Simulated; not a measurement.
# Cu2PdI2Br4 (element-swapped structure): how the settings move a single-point run

Question: which choices in the input matter for Cu2PdI2Br4 (element-swapped structure)?

Method: reference: DFT r2SCAN, plane waves, PAW, scalar-relativistic, no spin polarisation.

## Step 1: Starting point

The structure is tetragonal, space group I4/mmm (No. 139). Conventional cell: a = 7.881 Å, b = 7.881 Å, c = 8.434 Å, α = 90.00°, β = 90.00°, γ = 90.00°. Around Pd (site symmetry 4/mmm) lie 4 Br at 2.27 Å and 2 I at 2.94 Å. Around I (site symmetry 4mm) lie 1 I at 2.56 Å and 1 Pd at 2.94 Å. Around Cu (site symmetry -4m2) lie 8 Br at 3.53 Å and 4 I at 4.03 Å. Br (site symmetry m2m) has 1 Pd at 2.27 Å as nearest neighbours.

Structure file:

```
Pd I Cu Br
1.0
    -3.94073    3.94073    4.21724
     3.94073   -3.94073    4.21724
     3.94073    3.94073   -4.21724
Pd I Cu Br
1 2 2 4
Direct
  0.00000 0.00000 0.00000
  0.34815 0.34815 0.00000
  0.65185 0.65185 0.00000
  0.75000 0.25000 0.50000
  0.25000 0.75000 0.50000
  0.20356 0.20356 0.40712
  0.20356 0.79644 0.00000
  0.79644 0.79644 0.59288
  0.79644 0.20356 0.00000
```

## Step 2: The reference run

input.yaml reads:

```yaml
crystal:
  lattice:
    - [-3.94073, 3.94073, 4.217244]
    - [3.94073, -3.94073, 4.217244]
    - [3.94073, 3.94073, -4.217244]
  atoms:
    - { symbol: Pd, position: [0.0, 0.0, 0.0] }
    - { symbol: I, position: [0.34815, 0.34815, 0.0] }
    - { symbol: I, position: [0.65185, 0.65185, 0.0] }
    - { symbol: Cu, position: [0.75, 0.25, 0.5] }
    - { symbol: Cu, position: [0.25, 0.75, 0.5] }
    - { symbol: Br, position: [0.20356, 0.20356, 0.40712] }
    - { symbol: Br, position: [0.20356, 0.79644, 0.0] }
    - { symbol: Br, position: [0.79644, 0.79644, 0.59288] }
    - { symbol: Br, position: [0.79644, 0.20356, 0.0] }
  symmetry: { tolerance: 0.0003 }
kpoints:
  mp_grid: { grid: [3, 3, 3], shift: [0, 0, 0] }
magnetization:
  spin_polarized: false
scf:
  occupations: { method: fermi_dirac, width: 0.0337 }
hamiltonian:
  pseudopotentials: { kind: paw }
  xc: r2scan
basis:
  ecutwfc: 500
output:
  forces: true
  stress: true
  eigenvalues: true
```

On the command line:

```
$ dft run input.yaml --threads 1 --pin off --max-ram 2560MiB --backend cpu --events-out ev --progress --plain --runs-dir out
```

## Step 3: Variant: mp_grid.grid [4, 4, 4], ecutrho_ratio 4

Edit input.yaml of step 2 so:

```diff
@@ -17,3 +17,3 @@
 kpoints:
-  mp_grid: { grid: [3, 3, 3], shift: [0, 0, 0] }
+  mp_grid: { grid: [4, 4, 4], shift: [0, 0, 0] }
 magnetization:
@@ -27,2 +27,3 @@
   ecutwfc: 500
+  ecutrho_ratio: 4
 output:
```

## Step 4: Variant: occupations.method cold, occupations.width 0.005

Edit input.yaml of step 2 so:

```diff
@@ -21,3 +21,3 @@
 scf:
-  occupations: { method: fermi_dirac, width: 0.0337 }
+  occupations: { method: cold, width: 0.005 }
 hamiltonian:
@@ -31 +31,5 @@
   eigenvalues: true
+  write_density: true
+  write_potential: true
+  elf: true
+  volumetric_format: npy
```

## Step 5: The same system, input altered

Edit input.yaml of step 2 so:

```diff
@@ -17,3 +17,3 @@
 kpoints:
-  mp_grid: { grid: [3, 3, 3], shift: [0, 0, 0] }
+  mp_grid: { grid: [1, 1, 1], shift: [0, 0, 0] }
 magnetization:
@@ -22,2 +22,3 @@
   occupations: { method: fermi_dirac, width: 0.0337 }
+  lower_state_search: "off"
 hamiltonian:
@@ -26,3 +27,3 @@
 basis:
-  ecutwfc: 500
+  ecutwfc: "250 eV"
 output:
```

(Steps that only read results are left out.)

What does the calculation give? Wanted: for each run, ending; energy change; pressure; gap; force.

**Answer**, as computed:

| run | ending | energy change | pressure (GPa) | gap (eV) | force (eV/Å) | cycles | time |
| --- | --- | --- | --- | --- | --- | --- | --- |
| reference | converged | 0 | 6.1 | 0.31 | 2.75 | 10 | 26 s |
| 1: mp_grid.grid [4, 4, 4], ecutrho_ratio 4 | converged | -0.7 meV/atom | 6.1 | 0.30 | 2.76 | 10 | 43 s |
| 2: occupations.method cold, occupations.width 0.005 | converged | 0.0 meV/atom (σ→0) | 6.1 | 0.31 | 2.75 | 10 | 30 s |
| 3: mp_grid.grid [1, 1, 1], lower_state_search off, ecutwfc 250 eV | converged | +1.52 eV/atom | 8.9 | 0.29 | 2.01 | 10 | 6.2 s |

Times don't compare one to one where runs were asked for different outputs or read a saved state (see the inputs); cycles may leave out searches for a lower state.

Residual by cycle in the longest SCF loop of each run; runs are numbered as in the table. The quantity is the density residual dr2, in eV.

```
cycle  reference    run 1    run 2    run 3
    1      0.338    0.339    0.338    0.643
    2     0.0393   0.0397   0.0393     1.04
    3     0.0294   0.0298   0.0296    0.908
    4    0.00396  0.00409  0.00404    0.632
    5     3.2e-4   3.7e-4   3.4e-4  0.00793
    6     6.5e-5   9.9e-5   6.6e-5  0.00158
    7     1.3e-5   1.0e-5   1.6e-5   6.1e-5
    8     1.0e-6   9.0e-7   1.1e-6   1.6e-6
    9     1.2e-7   1.1e-7   1.3e-7   2.9e-7
   10     7.9e-9   7.5e-9   8.7e-9   1.9e-8
```

What this shows: The gap spans 0.30 to 0.31 eV over the reference and the converged variants that are taken as comparable (the table has all) (gaps read on unlike meshes, which can miss the band edges). Run 3 ran under the cutoff that the potentials recommend, as the log warns, so basis error is mixed into its values. The gap of the reference lacks spin-orbit coupling, though the cell holds I.

The reference has limits of its own: the cell is far from equilibrium (6 GPa, forces up to 2.8 eV/Å), so its values aren't those of the relaxed material; the structure is made up and not relaxed.

The gaps are Kohn-Sham values of a semilocal functional, not quasiparticle or optical gaps.

Cost: 4 timed runs behind this (inputs of 9 atoms) took 6.2 to 43 s of wall time each, on one thread of Arm Neoverse V1. The hosts were shared, so the times are rough. The program was a development build.
